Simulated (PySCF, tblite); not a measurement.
# C5H12SeSi: geometry, infrared bands and NMR shifts

What infrared bands and NMR shifts should C5H12SeSi (`CC/C=C\[SiH2]C[SeH]`) show?

The runs use tblite 0.8.0 and PySCF 2.14.0, with density-fitted response routines of our own; the level of theory stands in each step. All values are computed, except where a source is named. Atoms count from 0, in the outputs and in this text.

## Step 1: The molecule as given

19 atoms, charge 0, multiplicity 1; geometry from: force field or distance geometry start.

Bonds of the start (Å): C0–C1 1.52, C1–C2 1.51, C2–C3 1.31, C3–Si4 1.84, Si4–C5 1.85, C5–Se6 1.96, C0–H7 1.13, C0–H8 1.09, C0–H9 1.12, C1–H10 1.11, C1–H11 1.10, C2–H12 1.09, C3–H13 1.10, Si4–H14 1.46, Si4–H15 1.47, C5–H16 1.12, C5–H17 1.10, Se6–H18 1.52.

## Step 2: Optimising the geometry with GFN2-xTB

What the job is given:

```
{"job": {"kind": "relax", "xc": "GFN2-xTB", "basis": "xTB"}, "charge": 0, "multiplicity": 1}
C     -2.745500    -0.043300    -1.189700
C     -1.849000     0.771200    -0.264200
C     -1.476800    -0.027700     0.961300
C     -0.230300    -0.310900     1.256500
Si     1.205000     0.216900     0.233500
C      2.736500    -0.762700     0.601500
Se     4.251600     0.328700     0.009100
H     -3.499400     0.653100    -1.656000
H     -2.141500    -0.460000    -2.001900
H     -3.312700    -0.797100    -0.594300
H     -0.941800     1.015400    -0.848000
H     -2.417300     1.680100    -0.000400
H     -2.274700    -0.371300     1.623300
H      0.023700    -0.897000     2.149900
H      0.885300     0.031300    -1.175300
H      1.498400     1.614700     0.594200
H      2.886300    -0.915600     1.696400
H      2.805100    -1.692400     0.026000
H      4.587300    -0.024100    -1.429300
```

Started as:

```
> OMP_NUM_THREADS=1 python probes_run.py task.json out
```

The driver reads the jobs from task.json and runs them one after another.

Standard output:

```text
step      E/eV     max force
  0    -589.27435    1.371
  1    -589.40719    0.852
  2    -589.49402    0.811
  3    -589.55715    0.710
  4    -589.61482    0.520
  5    -589.64124    0.415
  6    -589.66413    0.310
  7    -589.67658    0.266
  8    -589.68930    0.282
  9    -589.70234    0.278
 10    -589.71624    0.299
 11    -589.72705    0.241
 12    -589.73491    0.196
 13    -589.74199    0.230
 14    -589.74989    0.225
 15    -589.75786    0.189
 16    -589.76494    0.169
 17    -589.77118    0.160
 18    -589.77768    0.190
 19    -589.78577    0.231
 20    -589.79619    0.240
 21    -589.80804    0.237
 22    -589.81868    0.227
 23    -589.82673    0.198
 24    -589.83276    0.151
 25    -589.83708    0.131
 26    -589.84054    0.134
 27    -589.84436    0.196
 28    -589.84889    0.226
 29    -589.85323    0.176
 30    -589.85638    0.110
 31    -589.85864    0.144
 32    -589.86069    0.101
 33    -589.86275    0.072
 34    -589.86376    0.073
 35    -589.86487    0.087
 36    -589.86604    0.088
 37    -589.86728    0.075
 38    -589.86823    0.063
 39    -589.86897    0.064
 40    -589.86969    0.055
 41    -589.87054    0.057
 42    -589.87139    0.070
 43    -589.87210    0.067
 44    -589.87268    0.050
 45    -589.87319    0.043
 46    -589.87365    0.050
 47    -589.87409    0.064
 48    -589.87455    0.058
 49    -589.87505    0.052
 50    -589.87553    0.052
 51    -589.87592    0.039
 52    -589.87621    0.040
 53    -589.87644    0.035
 54    -589.87666    0.037
 55    -589.87687    0.036
 56    -589.87708    0.034
 57    -589.87731    0.037
 58    -589.87758    0.036
 59    -589.87790    0.042
 60    -589.87825    0.046
 61    -589.87854    0.036
 62    -589.87875    0.033
 63    -589.87891    0.030
 64    -589.87910    0.041
 65    -589.87949    0.061
 66    -589.87998    0.066
 67    -589.88047    0.056
 68    -589.88084    0.041
 69    -589.88116    0.037
 70    -589.88155    0.048
 71    -589.88202    0.051
 72    -589.88238    0.038
 73    -589.88258    0.025
 74    -589.88272    0.025
 75    -589.88289    0.033
 76    -589.88310    0.035
 77    -589.88325    0.021
 78    -589.88331    0.016
 79    -589.88334    0.020
 80    -589.88338    0.021
 81    -589.88344    0.021
 82    -589.88351    0.017
 83    -589.88355    0.017
 84    -589.88359    0.015
 85    -589.88364    0.019
 86    -589.88372    0.026
 87    -589.88381    0.026
 88    -589.88388    0.018
 89    -589.88395    0.019
 90    -589.88403    0.026
 91    -589.88415    0.029
 92    -589.88429    0.032
 93    -589.88440    0.020
 94    -589.88448    0.020
 95    -589.88454    0.018
 96    -589.88462    0.024
 97    -589.88471    0.024
 98    -589.88479    0.020
 99    -589.88488    0.022
100    -589.88499    0.027
101    -589.88514    0.033
102    -589.88535    0.036
103    -589.88554    0.030
104    -589.88568    0.028
105    -589.88578    0.023
106    -589.88590    0.035
107    -589.88602    0.034
108    -589.88612    0.022
109    -589.88617    0.016
110    -589.88620    0.014
111    -589.88623    0.018
112    -589.88626    0.016
113    -589.88632    0.016
114    -589.88635    0.019
115    -589.88640    0.019
116    -589.88647    0.023
117    -589.88657    0.030
118    -589.88666    0.024
119    -589.88673    0.020
120    -589.88678    0.021
121    -589.88684    0.019
122    -589.88690    0.022
123    -589.88696    0.016
124    -589.88700    0.013
125    -589.88703    0.011
126    -589.88705    0.012
127    -589.88708    0.011
128    -589.88710    0.011
129    -589.88712    0.013
130    -589.88715    0.010
131    -589.88717    0.011
132    -589.88719    0.012
133    -589.88722    0.011
134    -589.88724    0.013
135    -589.88727    0.012
136    -589.88729    0.014
137    -589.88732    0.016
138    -589.88737    0.019
139    -589.88742    0.021
140    -589.88747    0.016
141    -589.88749    0.009
```

Hardware: 1 thread of Arm Neoverse V2, shared host.

Along the way: (not every step is listed)

```tsv
step	energy from step 0 (eV)	largest force (eV/Å)
0	0.0000	1.3713
1	-0.1328	0.8518
2	-0.2197	0.8106
3	-0.2828	0.7101
4	-0.3405	0.5197
5	-0.3669	0.4147
6	-0.3898	0.3097
7	-0.4022	0.2663
8	-0.4149	0.2819
20	-0.5218	0.2397
32	-0.5863	0.1012
44	-0.5983	0.0499
56	-0.6027	0.0345
68	-0.6065	0.0414
80	-0.6090	0.0208
92	-0.6099	0.0320
104	-0.6113	0.0276
116	-0.6121	0.0234
128	-0.6128	0.0110
136	-0.6129	0.0139
137	-0.6130	0.0163
138	-0.6130	0.0187
139	-0.6131	0.0214
140	-0.6131	0.0157
141	-0.6131	0.0094
```

Close pairs (by a distance rule), those that changed most:

```tsv
bond	before (Å)	after (Å)	change (Å)
Se6–H18	1.519	1.446	-0.073
Si4–C5	1.855	1.909	+0.054
C0–H7	1.127	1.087	-0.040
C3–Si4	1.840	1.879	+0.040
C0–H9	1.116	1.088	-0.028
C5–H16	1.116	1.090	-0.026
C1–C2	1.510	1.492	-0.018
C1–H10	1.106	1.090	-0.016
```

The next job starts from the end point, and lists it.

## Step 3: Harmonic vibrations with GFN2-xTB

What the job is given:

```
{"job": {"kind": "ir", "xc": "GFN2-xTB", "basis": "xTB"}, "charge": 0, "multiplicity": 1}
C     -2.775710     0.067164    -1.198181
C     -1.960672     0.795748    -0.128526
C     -1.433047    -0.167054     0.881122
C     -0.152467    -0.464944     1.064079
Si     1.286435     0.272663     0.105991
C      2.846743    -0.613661     0.756820
Se     4.485284     0.013704    -0.125568
H     -3.172674     0.776540    -1.920074
H     -2.147474    -0.648581    -1.723291
H     -3.607704    -0.470301    -0.748122
H     -1.134886     1.331792    -0.597102
H     -2.604602     1.523607     0.373202
H     -2.198495    -0.657936     1.473880
H      0.086117    -1.196853     1.827574
H      1.195097    -0.002290    -1.337261
H      1.451194     1.714359     0.321374
H      3.014400    -0.406278     1.813783
H      2.806386    -1.695750     0.631324
H      4.006271    -0.162679    -1.478485
```

Standard output:

```text
mode    cm-1     km/mol
  1      26.8      0.04
  2      46.4      0.68
  3      51.9      1.18
  4      74.3      0.57
  5     149.0      0.27
  6     159.1     16.93
  7     185.5      0.46
  8     213.2      0.18
  9     240.3      0.49
 10     388.3      2.29
 11     473.9     44.01
 12     505.6      5.11
 13     556.1     10.87
 14     587.2     14.86
 15     662.8     14.03
 16     715.0    189.18
 17     726.2    102.91
 18     742.4     60.39
 19     755.4    208.74
 20     770.3    105.25
 21     781.9    169.22
 22     832.9      0.81
 23     930.5     16.96
 24     943.1      0.58
 25    1048.9     10.52
 26    1063.7      0.39
 27    1081.9      3.38
 28    1097.1      4.46
 29    1145.8      8.48
 30    1229.6      0.76
 31    1250.0      0.36
 32    1302.5      0.10
 33    1353.8      0.82
 34    1406.8      1.47
 35    1423.0      9.83
 36    1477.0      0.79
 37    1498.4      3.57
 38    1503.8      2.25
 39    1679.2    102.37
 40    2043.4    407.02
 41    2185.0    302.87
 42    2231.6    212.78
 43    2954.3     32.71
 44    2963.3     20.93
 45    2977.3     18.18
 46    2998.4     11.36
 47    3010.1     55.78
 48    3026.7     35.79
 49    3034.1     85.77
 50    3037.7     45.34
 51    3041.2     24.33
```

Which atoms move in the most intense modes:

```tsv
cm⁻¹	km/mol	atoms
715	189.2	H15 37 %, H14 26 %, C5 21 %
726	102.9	C3 30 %, H14 15 %, C5 14 %, Si4 12 %
755	208.7	Si4 33 %, C3 21 %, C5 11 %
770	105.2	H18 33 %, C5 22 %, H16 21 %
782	169.2	H14 46 %, H15 41 %
2043	407.0	H18 98 %
2185	302.9	H14 95 %
2232	212.8	H15 96 %
```

## Step 4: Shielding tensors: PBE0/pcSseg-1

The job, as its differences from that of step 3:

```diff
@@ -1,2 +1,2 @@
-{"job": {"kind": "ir", "xc": "GFN2-xTB", "basis": "xTB"}, "charge": 0, "multiplicity": 1}
+{"job": {"kind": "nmr", "xc": "PBE0", "basis": "pcSseg-1"}, "charge": 0, "multiplicity": 1}
 C     -2.775710     0.067164    -1.198181
```

Method: GIAO PBE0/pcSseg-1 NMR shielding, non-relativistic, gas phase.

Standard output:

```text
coarse grid: 69312 points
cycle   1  E = -2887.7803141400  dE = -5.474e-01  |g| = 7.630e-01  |ddm| = 3.904e+00
cycle   2  E = -2887.7787903938  dE =  1.524e-03  |g| = 5.616e-01  |ddm| = 7.596e-01
cycle   3  E = -2887.8297597337  dE = -5.097e-02  |g| = 1.431e-01  |ddm| = 5.328e-01
cycle   4  E = -2887.8346456779  dE = -4.886e-03  |g| = 4.665e-02  |ddm| = 1.768e-01
cycle   5  E = -2887.8352155376  dE = -5.699e-04  |g| = 1.341e-02  |ddm| = 5.378e-02
cycle   6  E = -2887.8352600035  dE = -4.447e-05  |g| = 2.989e-03  |ddm| = 1.311e-02
cycle   7  E = -2887.8352620474  dE = -2.044e-06  |g| = 1.097e-03  |ddm| = 3.023e-03
final grid: 145504 points
cycle   8  E = -2887.8353236966  dE =  3.413e-07  |g| = 1.644e-03  |ddm| = 2.662e-03
cycle   9  E = -2887.8353225652  dE =  1.131e-06  |g| = 2.660e-03  |ddm| = 3.363e-03
cycle  10  E = -2887.8353243709  dE = -1.806e-06  |g| = 2.266e-04  |ddm| = 2.120e-03
cycle  11  E = -2887.8353243839  dE = -1.306e-08  |g| = 2.700e-05  |ddm| = 2.080e-04
cycle  12  E = -2887.8353243841  dE = -2.010e-10  |g| = 6.520e-06  |ddm| = 3.325e-05
converged SCF energy = -2887.8353243841

GIAO shielding tensors (ppm)
atom      isotropic    diamagn.    paramagn.     s11        s22        s33       span
  0 C      170.943     246.951     -76.007    160.010    167.054    185.766     25.756
  1 C      152.473     250.478     -98.005    142.034    149.199    166.186     24.153
  2 C       23.069     256.902    -233.833   -105.079     24.417    149.870    254.949
  3 C       60.394     262.581    -202.187    -44.832     74.353    151.661    196.493
  4 Si     396.793     881.652    -484.859    364.339    370.709    455.332     90.993
  5 C      183.238     252.338     -69.100    170.646    179.936    199.132     28.486
  6 Se    1894.994    2995.171   -1100.177   1625.569   1658.939   2400.474    774.905
  7 H       30.478      28.158       2.320     26.299     27.541     37.594     11.295
  8 H       30.820      30.859      -0.039     26.336     30.317     35.806      9.470
  9 H       30.621      28.824       1.797     26.702     28.416     36.745     10.043
 10 H       29.777      34.002      -4.224     25.598     29.468     34.266      8.668
 11 H       29.424      30.493      -1.068     25.508     27.901     34.864      9.356
 12 H       24.945      32.628      -7.683     22.453     24.413     27.970      5.517
 13 H       26.224      33.498      -7.273     23.918     24.745     30.010      6.091
 14 H       27.372      31.595      -4.223     22.608     28.576     30.932      8.324
 15 H       27.096      30.290      -3.194     22.876     27.647     30.764      7.888
 16 H       30.655      30.301       0.354     24.241     29.090     38.634     14.393
 17 H       29.549      30.946      -1.397     21.665     28.978     38.004     16.339
 18 H       30.148      28.471       1.677     20.556     27.545     42.342     21.786
```

It took 41 s on 1 thread of Arm Neoverse V2, shared host; peak memory 0.92 GiB.

Shifts follow as δ = σ(reference) − σ, with reference shieldings (ppm) from runs at the same level and on the same kind of geometry: 1H TMS 31.72, 13C TMS 186.9, 29Si TMS 349.2, 77Se Me2Se 1758. The references are single molecules in the gas phase. Atoms listed in one row are averaged.

```tsv
atoms	environment	σ (ppm)	δ (ppm)
C2	alkene CH	23.1	163.9
C3	alkene CH	60.4	126.5
C1	allylic sp3 CH2	152.5	34.5
C0	methyl carbon	170.9	16.0
C5	sp3 CH2 bonded to Se and Si	183.2	3.7
H12	hydrogen on an alkene CH	24.95	6.77
H13	hydrogen on an alkene CH	26.22	5.49
H14, H15	hydrogen on a silicon bonded to 2 C	27.23	4.48
H10, H11	hydrogen on an allylic sp3 CH2	29.60	2.12
H16, H17	hydrogen on an sp3 CH2 bonded to Se and Si	30.10	1.62
H18	hydrogen on a selenium bonded to C	30.15	1.57
H7, H8, H9	hydrogen on a methyl carbon	30.64	1.08
Si4	silicon bonded to 2 C, 2 H	396.8	-47.6
Se6	selenium bonded to C, H	1895	-137
```

Charges from the same density, by scheme (e):

```tsv
atoms	Mulliken	IAO	Hirshfeld	ESP fit
C0	-0.28	-0.41	-0.11	-0.38
C1	-0.25	-0.26	-0.06	0.25
C2	-0.14	-0.10	-0.02	-0.28
C3	-0.42	-0.46	-0.16	-0.30
Si4	0.70	0.75	0.32	0.48
C5	-0.60	-0.65	-0.18	-0.52
Se6	-0.17	0.01	-0.02	-0.21
```

Mayer bond orders: C0–C1 1.04, C1–C2 1.05, C2–C3 1.95, C3–Si4 0.88, Si4–C5 0.86, C5–Se6 1.02.

## Step 5: Summary of results

```
                                                              quantity                                         value
                             strongest single infrared mode (GFN2-xTB)                         2043 cm⁻¹, 407 km/mol
                                          zero-point energy (GFN2-xTB)                                 92.3 kcal/mol
                                13C shifts against TMS (PBE0/pcSseg-1)             163.9, 126.5, 34.5, 16.0, 3.7 ppm
1H shifts against TMS (PBE0/pcSseg-1, means over atoms taken as alike)  6.77, 5.49, 4.48, 2.12, 1.62, 1.57, 1.08 ppm
                               29Si shifts against TMS (PBE0/pcSseg-1)                                     -47.6 ppm
                             77Se shifts against Me2Se (PBE0/pcSseg-1)                                      -137 ppm
```

What this shows: The optimisation took 141 steps and gained 0.613 eV; among the close pairs (by a distance rule), Se6–H18 changed most, from 1.519 to 1.446 Å. No mode is imaginary among the 51: a minimum at this level. The strongest single mode, at 2043 cm⁻¹, moves mainly H18. GFN2-xTB is a fitted tight-binding method: band positions and strengths are rough. Its intensities can rank the bands wrongly. At PBE0/pcSseg-1: Shielding is most anisotropic at Se6 (span 775 ppm, paramagnetic term -1100 ppm). Spin-orbit coupling is left out, which matters for shieldings and couplings at and beside the heavy atoms.
